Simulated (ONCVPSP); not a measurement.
# Thulium: generating and testing an ONCV potential

Task: generate the file, and judge it by its errors in other configurations, its logarithmic derivatives, its ghosts and its cutoff.

The numbers are computed with ONCVPSP 4.0.1.1 (patched build) (PBEsol, scalar-relativistic, spin-unpolarised reference atom).

15 further runs of the same task are left out: 5 that didn't finish, 10 set aside as unsound or not needed.

## (1) Starting point

Typed settings, in words:

| Item | Value |
| --- | --- |
| element | thulium (Tm, Z = 69) |
| type | optimised norm-conserving Vanderbilt (ONCV) |
| frozen core | [Kr] 4d10 |
| valence charge | 23 |
| reference configuration | 4f13 5s2 5p6 6s1.5 (charge +0.5) |
| partial waves | 5s+6s: rc 2.10 bohr, ncon 4, nbas 7, qcut 5.7 1/bohr, 2 projectors; 5p: rc 1.35 bohr, ncon 3, nbas 7, qcut 5.8 1/bohr, 2 projectors, debl 3.2 Ha; d scattering state at 0.07 Ha: rc 2.05 bohr, ncon 5, nbas 9, qcut 5.1 1/bohr, 1 projector; 4f: rc 0.75 bohr, ncon 3, nbas 7, qcut 21.1 1/bohr, 2 projectors, debl 3.4 Ha |
| local potential | polynomial inside 0.60 bohr (lpopt 4, dvloc0 -1 Ha) |
| core correction | polynomial model core, fcfact 0.45 |

The nodes and maxima of the atom's own shells, from an earlier all-electron run, set the scale for the radii.

All-electron outer shells of the reference configuration (PBEsol, scalar-relativistic, ld1.x):

| shell | level (eV) | outermost node (bohr) | outermost maximum (bohr) |
| --- | --- | --- | --- |
| 5s | -56.64 | 0.59 | 1.10 |
| 5p | -30.15 | 0.64 | 1.26 |
| 6s | -6.45 | 1.49 | 3.21 |
| 4f | -6.31 | – | 0.50 |
| 5d | -3.54 | 0.72 | 2.02 |
| 6p | -3.19 | 1.83 | 4.33 |

## (2) Generating the potential

The input, Tm.dat:

```
# ATOM AND REFERENCE CONFIGURATION
# atsym  z   nc   nv     iexc    psfile
  Tm 69.00    9    4  -116133      upf
#
#   n    l    f
    1    0    2.00
    2    0    2.00
    2    1    6.00
    3    0    2.00
    3    1    6.00
    3    2   10.00
    4    0    2.00
    4    1    6.00
    4    2   10.00
    4    3   13.00
    5    0    2.00
    5    1    6.00
    6    0    1.50
#
# PSEUDOPOTENTIAL AND OPTIMIZATION
# lmax
    3
#
#   l,   rc,      ep,       ncon, nbas, qcut
    0    2.10    0.00    4    7    5.70
    1    1.35    0.00    3    7    5.80
    2    2.05    0.07    5    9    5.10
    3    0.75    0.00    3    7   21.10
#
# LOCAL POTENTIAL
# lloc, lpopt,  rc(5),   dvloc0
    4    4    0.60   -1.00
#
# VANDERBILT-KLEINMAN-BYLANDER PROJECTORs
# l, nproj, debl
    0    2    3.50
    1    2    3.20
    2    1    2.90
    3    2    3.40
#
# MODEL CORE CHARGE
# icmod, fcfact, rcfact
    1    0.45    0.00
#
# LOG DERIVATIVE ANALYSIS
# epsh1, epsh2, depsh
   -4.00    5.00    0.02
#
# OUTPUT GRID
# rlmax, drl
    6.00    0.01
#
# TEST CONFIGURATIONS
# ncnf
    4
# nvcnf
#   n    l    f
    4
    4    3   13.00
    5    0    2.00
    5    1    6.00
    6    0    2.00
#
    4
    4    3   13.00
    5    0    2.00
    5    1    6.00
    6    0    1.00
#
    4
    4    3   13.00
    5    0    2.00
    5    1    6.00
    6    0    0.00
#
    5
    4    3   13.00
    5    0    2.00
    5    1    6.00
    6    0    1.00
    6    1    1.00
#
```

Started as:

```bash
$ oncvpsp.x < Tm.dat > Tm.out
```

What the program wrote to Tm.out (without the consistency checks and plot data):

```text
ONCVPSP  (Optimized Norm-Conservinng Vanderbilt PSeudopotential)
scalar-relativistic version 4.0.1.1, modified

#   n    l    f        energy (Ha)
    1    0    2.00    -2.1781995E+03
    2    0    2.00    -3.6760252E+02
    2    1    6.00    -3.2460076E+02
    3    0    2.00    -8.2698034E+01
    3    1    6.00    -6.9679460E+01
    3    2   10.00    -5.3607138E+01
    4    0    2.00    -1.6373378E+01
    4    1    6.00    -1.2095707E+01
    4    2   10.00    -6.4182564E+00
    4    3   13.00    -2.3211922E-01
    5    0    2.00    -2.0813339E+00
    5    1    6.00    -1.1078912E+00
    6    0    1.50    -2.3697497E-01

Reference configufation results
  iterations    36
  all-electron total energy (Ha)   -1.35630973D+04

Begin loop to  construct optimized pseudo wave functions
and semi-local pseudopoentials for all angular momenta

Calculating optimized projector #   1

 for l=   0

    Fraction of norm inside rc  0.965701
    Optimizing pswf for qcut=   5.71 a_B^-1,  ecut=  16.28 Ha
    Residual kinetic energy error=  4.09D-06 Ha

    Energy error per electron        Cutoff
         Ha          eV             Ha
         0.01000     0.27211        6.94
         0.00100     0.02721       11.01
         0.00010     0.00272       13.40
         0.00001     0.00027       15.71

Calculating optimized projector #   2

 for l=   0

    Fraction of norm inside rc  0.070476
    Optimizing pswf for qcut=   5.71 a_B^-1,  ecut=  16.28 Ha
    Residual kinetic energy error=  8.21D-06 Ha

    Energy error per electron        Cutoff
         Ha          eV             Ha
         0.01000     0.27211        3.09
         0.00100     0.02721       10.35
         0.00010     0.00272       13.41
         0.00001     0.00027       16.59

   Wellstate for l =  1  n =  7
     eigenvalue =   2.0921
     asymptotic potential =   2.5921
     half-point radius =  3.2534

Calculating optimized projector #   1

 for l=   1

    Fraction of norm inside rc  0.454211
    Optimizing pswf for qcut=   5.79 a_B^-1,  ecut=  16.75 Ha
    Residual kinetic energy error=  3.07D-03 Ha

    Energy error per electron        Cutoff
         Ha          eV             Ha
         0.01000     0.27211       12.69
         0.00100     0.02721       35.78
         0.00010     0.00272       94.82

Calculating optimized projector #   2

 for l=   1

    Fraction of norm inside rc  0.065104
    Optimizing pswf for qcut=   5.79 a_B^-1,  ecut=  16.75 Ha
    Residual kinetic energy error=  2.70D-03 Ha

    Energy error per electron        Cutoff
         Ha          eV             Ha
         0.01000     0.27211       11.68
         0.00100     0.02721       20.16
         0.00010     0.00272       57.57
         0.00001     0.00027      126.56

WARNING wellstate: moderately localized bound state found for n= 5 l=  2
WARNING scattering state with energy  0.05000000
WARNING will be used for the first projector

   Wellstate for l =  2  n =  6
     eigenvalue =   0.0500
     asymptotic potential =   0.5500
     half-point radius = 14.3681

Calculating optimized projector #   1

 for l=   2

    Fraction of norm inside rc  0.095792
    Optimizing pswf for qcut=   5.09 a_B^-1,  ecut=  12.96 Ha
    Residual kinetic energy error=  1.30D-05 Ha

    Energy error per electron        Cutoff
         Ha          eV             Ha
         0.01000     0.27211        5.43
         0.00100     0.02721        8.47
         0.00010     0.00272       10.98
         0.00001     0.00027       13.63

   Wellstate for l =  3  n =  6
     eigenvalue =   3.1679
     asymptotic potential =   3.6679
     half-point radius =  2.7761

Calculating optimized projector #   1

 for l=   3

    Fraction of norm inside rc  0.575547
    Optimizing pswf for qcut=  21.08 a_B^-1,  ecut= 222.22 Ha
    Residual kinetic energy error=  7.29D-05 Ha

    Energy error per electron        Cutoff
         Ha          eV             Ha
         0.01000     0.27211      170.69
         0.00100     0.02721      193.87
         0.00010     0.00272      217.14

Calculating optimized projector #   2

 for l=   3

    Fraction of norm inside rc  0.038961
    Optimizing pswf for qcut=  21.08 a_B^-1,  ecut= 222.22 Ha
    Residual kinetic energy error=  9.44D-06 Ha

    Energy error per electron        Cutoff
         Ha          eV             Ha
         0.01000     0.27211      149.84
         0.00100     0.02721      180.41
         0.00010     0.00272      202.89
         0.00001     0.00027      222.07

Construct Vanderbilt / Kleinmman-Bylander projectors

B matrix Hermiticity error, ll=   0
   1   2    1.7184E-04

  Orthonormal projector coefficients  2.6196E+01  1.2677E+00

B matrix Hermiticity error, ll=   1
   1   2   -3.8831E-04

  Orthonormal projector coefficients  2.1541E+01  2.1641E+00

B matrix Hermiticity error, ll=   3
   1   2   -7.9927E-04

  Orthonormal projector coefficients -3.1032E+01 -7.4698E+00

Model core correction analysis
  based on d2Exc/dn_idn_j

d2excae - all-electron derivatives

   -1.946847D-02   -1.188894D-02   -8.731131D-03   -6.862299D-04
   -1.186438D-02   -2.523717D-02   -2.162646D-02   -9.628434D-04
   -8.724742D-03   -2.175075D-02   -2.147063D-02   -7.189998D-04
   -7.879084D-04   -1.281271D-03   -1.319012D-03   -1.579909D-04

d2excps - pseudofunction derivatives with no core correction

   -3.895307D-02   -1.962365D-02   -1.085267D-02   -1.265855D-03
   -1.959930D-02   -2.334081D-02   -2.068650D-02   -9.445089D-04
   -1.084631D-02   -2.081097D-02   -2.228184D-02   -6.736755D-04
   -1.367754D-03   -1.263695D-03   -1.275196D-03   -1.565937D-04

rms 2nd derivative error    5.673424E-03

Polynomial model core charge

d2excps - pseudofunction derivatives with core correction

   -2.322691D-02   -1.404127D-02   -9.116770D-03   -8.189830D-04
   -1.401681D-02   -2.031825D-02   -1.927095D-02   -7.233890D-04
   -9.110386D-03   -1.939509D-02   -2.153319D-02   -5.761981D-04
   -9.206243D-04   -1.041810D-03   -1.176298D-03   -1.399130D-04

rms 2nd derivative error    1.923166E-03

Pseudoatom total energy -219.012804

Diagnostic tests using Vanderbilt-Kleinman-Bylander pseudopotentials
  1 or more projectors used as specified by nproj input data

   l    rcore       rmatch      e in        delta e   norm test  slope test

   0   2.1070477   2.1710222  -2.0813339   0.0000014   1.0001622   1.0001522
   0   2.1070477   2.1710222  -0.2369750   0.0000014   1.0000237   1.0000193

   1   1.3533926   1.3944845  -1.1078912   0.0001384   1.0001737   1.0007183
   1   1.3533926   1.3944845   2.0921088   0.0001293   1.0004894   1.0004894

   2   2.0572281   2.1196900   0.0500000   0.0000020   1.0000011   1.0000011

   3   0.7530463   0.7759104  -0.2321192   0.0000901   1.0003865   1.0000779
   3   0.7530463   0.7759104   3.1678808  -0.0001486   1.0009635   1.0009635

 Testing for bound ghosts
   n   l    E NL Schr. Eq   E Basis Diag.   E Cutoff

       0                      -16.716997     42.97  WARNING - GHOST(-)
   1   0       -2.081332       -2.081201     42.97
   2   0       -0.236974       -0.210125     42.97

       1                       -3.433379    120.80  WARNING - GHOST(-)
   2   1       -1.107753       -1.104901    120.80

       2                       -0.217145     81.32  WARNING - GHOST(-)
       2                       -0.110839     81.32  WARNING - GHOST(-)

   4   3       -0.232029       -0.189604    521.33

 Testing for highly-localized positive-energy ghosts
       l    <radius>/rc     E Basis Diag.   E Cutoff

Test configuration 0

   n   l     f        eae           eps        diff
   1   0  2.0000-2178.19953526
   2   0  2.0000 -367.60252356
   2   1  6.0000 -324.60076046
   3   0  2.0000  -82.69803443
   3   1  6.0000  -69.67946010
   3   2 10.0000  -53.60713794
   4   0  2.0000  -16.37337825
   4   1  6.0000  -12.09570653
   4   2 10.0000   -6.41825643
   4   3 13.0000   -0.23211922   -0.23202916    9.01D-05
   5   0  2.0000   -2.08133390   -2.08133247    1.43D-06
   5   1  6.0000   -1.10789121   -1.10775278    1.38D-04
   6   0  1.5000   -0.23697497   -0.23697355    1.42D-06

    Total energies and differences
      AE_ref= -1.35630973D+04  AE_tst= -1.35630973D+04  dif=  0.00D+00
      PS_ref= -2.19012804D+02  PS_tst= -2.19012804D+02  dif=  8.24D-13
      PSP excitation error= -8.24D-13

Test configuration 1

   n   l     f        eae           eps        diff
   1   0  2.0000-2178.08261206
   2   0  2.0000 -367.48595400
   2   1  6.0000 -324.48412817
   3   0  2.0000  -82.58203347
   3   1  6.0000  -69.56344689
   3   2 10.0000  -53.49106962
   4   0  2.0000  -16.25713896
   4   1  6.0000  -11.97937263
   4   2 10.0000   -6.30179078
   4   3 13.0000   -0.11536104   -0.11517485    1.86D-04
   5   0  2.0000   -1.96325595   -1.96342529   -1.69D-04
   5   1  6.0000   -0.98993929   -0.98980395    1.35D-04
   6   0  2.0000   -0.14305014   -0.14305614   -6.00D-06

    Total energies and differences
      AE_ref= -1.35630973D+04  AE_tst= -1.35631928D+04  dif= -9.54D-02
      PS_ref= -2.19012804D+02  PS_tst= -2.19107580D+02  dif= -9.48D-02
      PSP excitation error= -6.40D-04

Test configuration 2

   n   l     f        eae           eps        diff
   1   0  2.0000-2178.32829690
   2   0  2.0000 -367.73065781
   2   1  6.0000 -324.72897257
   3   0  2.0000  -82.82538011
   3   1  6.0000  -69.80682055
   3   2 10.0000  -53.73457099
   4   0  2.0000  -16.50102938
   4   1  6.0000  -12.22347920
   4   2 10.0000   -6.54619507
   4   3 13.0000   -0.36035948   -0.36042265   -6.32D-05
   5   0  2.0000   -2.21117678   -2.21095759    2.19D-04
   5   1  6.0000   -1.23735342   -1.23719273    1.61D-04
   6   0  1.0000   -0.33636719   -0.33634740    1.98D-05

    Total energies and differences
      AE_ref= -1.35630973D+04  AE_tst= -1.35629539D+04  dif=  1.43D-01
      PS_ref= -2.19012804D+02  PS_tst= -2.18869627D+02  dif=  1.43D-01
      PSP excitation error=  2.89D-04

Test configuration 3

   n   l     f        eae           eps        diff
   1   0  2.0000-2178.61607088
   2   0  2.0000 -368.01648832
   2   1  6.0000 -325.01500648
   3   0  2.0000  -83.10899289
   3   1  6.0000  -70.09047168
   3   2 10.0000  -54.01842209
   4   0  2.0000  -16.78549733
   4   1  6.0000  -12.50827517
   4   2 10.0000   -6.83143053
   4   3 13.0000   -0.64614114   -0.64674666   -6.06D-04
   5   0  2.0000   -2.50089352   -2.50008929    8.04D-04
   5   1  6.0000   -1.52499143   -1.52471658    2.75D-04

    Total energies and differences
      AE_ref= -1.35630973D+04  AE_tst= -1.35625133D+04  dif=  5.84D-01
      PS_ref= -2.19012804D+02  PS_tst= -2.18429166D+02  dif=  5.84D-01
      PSP excitation error=  3.96D-04

Test configuration 4

   n   l     f        eae           eps        diff
   1   0  2.0000-2178.13969937
   2   0  2.0000 -367.54251875
   2   1  6.0000 -324.54074586
   3   0  2.0000  -82.63784760
   3   1  6.0000  -69.61927294
   3   2 10.0000  -53.54697576
   4   0  2.0000  -16.31337089
   4   1  6.0000  -12.03574364
   4   2 10.0000   -6.35835782
   4   3 13.0000   -0.17236583   -0.17260735   -2.42D-04
   5   0  2.0000   -2.02250166   -2.02230769    1.94D-04
   5   1  6.0000   -1.04865218   -1.04835614    2.96D-04
   6   0  1.0000   -0.17474085   -0.17473076    1.01D-05
   6   1  1.0000   -0.06583699   -0.06583088    6.12D-06

    Total energies and differences
      AE_ref= -1.35630973D+04  AE_tst= -1.35630864D+04  dif=  1.09D-02
      PS_ref= -2.19012804D+02  PS_tst= -2.19001728D+02  dif=  1.11D-02
      PSP excitation error= -1.43D-04
```

It took 7.3 s on 1 thread of Intel Xeon Platinum 8488C, shared host.

The projector energies used in the d channel were 0.050 Ha; the program set a typed value aside.

Partial waves on a coarse radial grid (AE all-electron, PS pseudo):

| r (bohr) | 5s AE | 5s PS |
| --- | --- | --- |
| 0.105 | 0.0868 | 0.1252 |
| 0.210 | 0.2441 | 0.2502 |
| 0.315 | -0.3814 | 0.3741 |
| 0.420 | -0.5517 | 0.4947 |
| 0.525 | -0.2673 | 0.6089 |
| 0.630 | 0.1663 | 0.7125 |
| 0.735 | 0.5568 | 0.8011 |
| 0.840 | 0.8342 | 0.8704 |
| 0.945 | 0.9945 | 0.9166 |
| 1.050 | 1.0586 | 0.9376 |
| 1.155 | 1.0533 | 0.9331 |
| 1.260 | 1.0023 | 0.9048 |
| 1.365 | 0.9245 | 0.8559 |
| 1.470 | 0.8334 | 0.7911 |
| 1.575 | 0.7383 | 0.7158 |
| 1.680 | 0.6454 | 0.6354 |
| 1.785 | 0.5582 | 0.5548 |
| 1.890 | 0.4787 | 0.4779 |
| 1.995 | 0.4076 | 0.4075 |
| 2.100 | 0.3451 | 0.3450 |
| 2.205 | 0.2908 | 0.2907 |
| 2.310 | 0.2440 | 0.2440 |
| 2.415 | 0.2041 | 0.2040 |
| 2.520 | 0.1702 | 0.1702 |
| 2.625 | 0.1416 | 0.1416 |
| 2.730 | 0.1176 | 0.1175 |

Densities times 4π (e/bohr³); a dash where the program caps the true core:

| r (bohr) | pseudo valence | true core | model core |
| --- | --- | --- | --- |
| 0.105 | 3.787 | – | 197.1 |
| 0.315 | 86.38 | 413.5 | 173 |
| 0.525 | 75.45 | 153.3 | 101.9 |
| 0.735 | 28.8 | 34.13 | 32.4 |
| 0.945 | 14.72 | 5.793 | 5.793 |
| 1.155 | 8.775 | 0.9472 | 0.9472 |
| 1.365 | 5.194 | 0.1582 | 0.1582 |
| 1.575 | 2.88 | 0.02729 | 0.02729 |
| 1.785 | 1.552 | 0.004845 | 0.004845 |
| 1.995 | 0.8382 | 0.0008819 | 0.0008819 |
| 2.205 | 0.4681 | 0.0001639 | 0.0001639 |
| 2.415 | 0.2767 | 3.093e-05 | 3.093e-05 |
| 2.625 | 0.1758 | 5.907e-06 | 5.907e-06 |

## (3) The configuration tests of the same run

4 tests are set aside: for configurations with 4f electrons this program's all-electron energy can differ from that of ld1.x by tens of meV, so the printed difference can't be read as the potential's error alone.

## (4) Does it scatter like the atom?

Taken from the files of the generation run. The phase is arctan(r·R′/R) of the radial function R, unwrapped, with energies in Ha. A pole is an energy at which the radial function vanishes at the test radius. The pseudo phase is shifted by a multiple of π to meet the all-electron one at the reference energy. Levels narrower than the energy grid can be missing from the poles. The last column is the largest difference on the grid between −0.5 and +0.5 Ha.

| channel | radius (bohr) | reference (Ha) | poles AE | poles PS | window around the reference with phases within 0.05 rad (Ha) | largest difference near zero (rad) |
| --- | --- | --- | --- | --- | --- | --- |
| s | 2.13 | -0.24 | -1.89, 3.69 | -1.89, 3.48 | below 4.4 | 0.001 |
| p | 1.37 | -1.11 | 2.83 | -3.42, 2.83 | above -3.3 | 0.000 |
| d | 2.08 | 0.05 | 1.18 | -0.21, 1.22 | -0.2 to 2.6 | 3.088 |
| f | 0.76 | -0.23 | 4.30 | 4.30 | the whole range | 0.000 |

Phases (rad) along the scan:

```
E (Ha)    d AE    d PS    f AE    f PS
 -3.98   1.354   4.495   0.434   0.433
 -3.50   1.334   4.475   0.265   0.265
 -3.02   1.308   4.449   0.063   0.063
 -2.54   1.272   4.412  -0.165  -0.165
 -2.06   1.217   4.357  -0.399  -0.399
 -1.58   1.125   4.262  -0.616  -0.616
 -1.10   0.933   4.064  -0.801  -0.802
 -0.62   0.369   3.475  -0.954  -0.954
 -0.14  -0.792  -0.772  -1.076  -1.076
  0.34  -1.297  -1.294  -1.174  -1.174
  0.82  -1.486  -1.480  -1.254  -1.254
  1.30  -1.595  -1.585  -1.320  -1.320
  1.78  -1.685  -1.670  -1.375  -1.375
  2.26  -1.792  -1.764  -1.423  -1.423
  2.74  -1.977  -1.911  -1.464  -1.464
  3.22  -2.502  -2.263  -1.501  -1.501
  3.70  -3.760  -3.369  -1.534  -1.534
  4.18  -4.294  -4.180  -1.564  -1.564
  4.66  -4.470  -4.423  -1.592  -1.592
```

## (5) Plane-wave cutoff and ghosts

From the same output: the cutoffs (Ha) at which the residual kinetic energy of the hardest occupied pseudo-wave falls to 1 and 0.1 mHa per electron are 194 Ha and 217 Ha.

The program's own ghost test: GHOST(-) flagged for s at -454.9 eV, p at -93.4 eV, d at -5.9 eV (a further GHOST(-) flag falls on a real empty level of the atom); no localised positive-energy state flagged.

Cutoff (Ha) at which the first wave of each channel reaches a given error (Ha per electron):

```csv
error,s,p,d,f
1.0e-02,6.9,12.7,5.4,170.7
3.2e-03,9.3,16.8,7.0,183.1
1.0e-03,11.0,35.8,8.5,193.9
3.2e-04,12.4,80.5,9.8,204.3
1.0e-04,13.4,94.8,11.0,217.1
3.2e-05,14.4,130.5,12.1,534.5
```

## (6) What came out

```
                                                quantity                                           value
  cutoffs for 1 and 0.1 mHa per electron, occupied waves                               194 Ha and 217 Ha
                                            bound ghosts  s at -454.89 eV, p at -93.43 eV, d at -5.91 eV
                                          GHOST(+) flags                              none at low energy
largest phase difference near zero energy, channels read                                       3.088 rad
 rms error of d²Exc/dn², without and with the model core                               5.67 and 1.92 mHa
                 projector energies reset by the program                                     d: 0.050 Ha
```

**Reading.** A bound ghost (s, p, d) makes it unfit for use: electrons can fall into a state that the atom doesn't have. Close by lies the frozen 4s level (-445.5 eV). The potential is very hard: the looser tolerance needs 194 Ha. At the looser tolerance the 4f wave is the slowest; 5p needs 36 Ha. Near zero energy the largest phase difference among the channels read is 3.09 rad, in the d channel. A step near π is an extra or missing state, not a misfit of shape. The pseudo curves have poles with no partner nearby in the atom's: p at -3.42 Ha, d at -0.21 Ha.
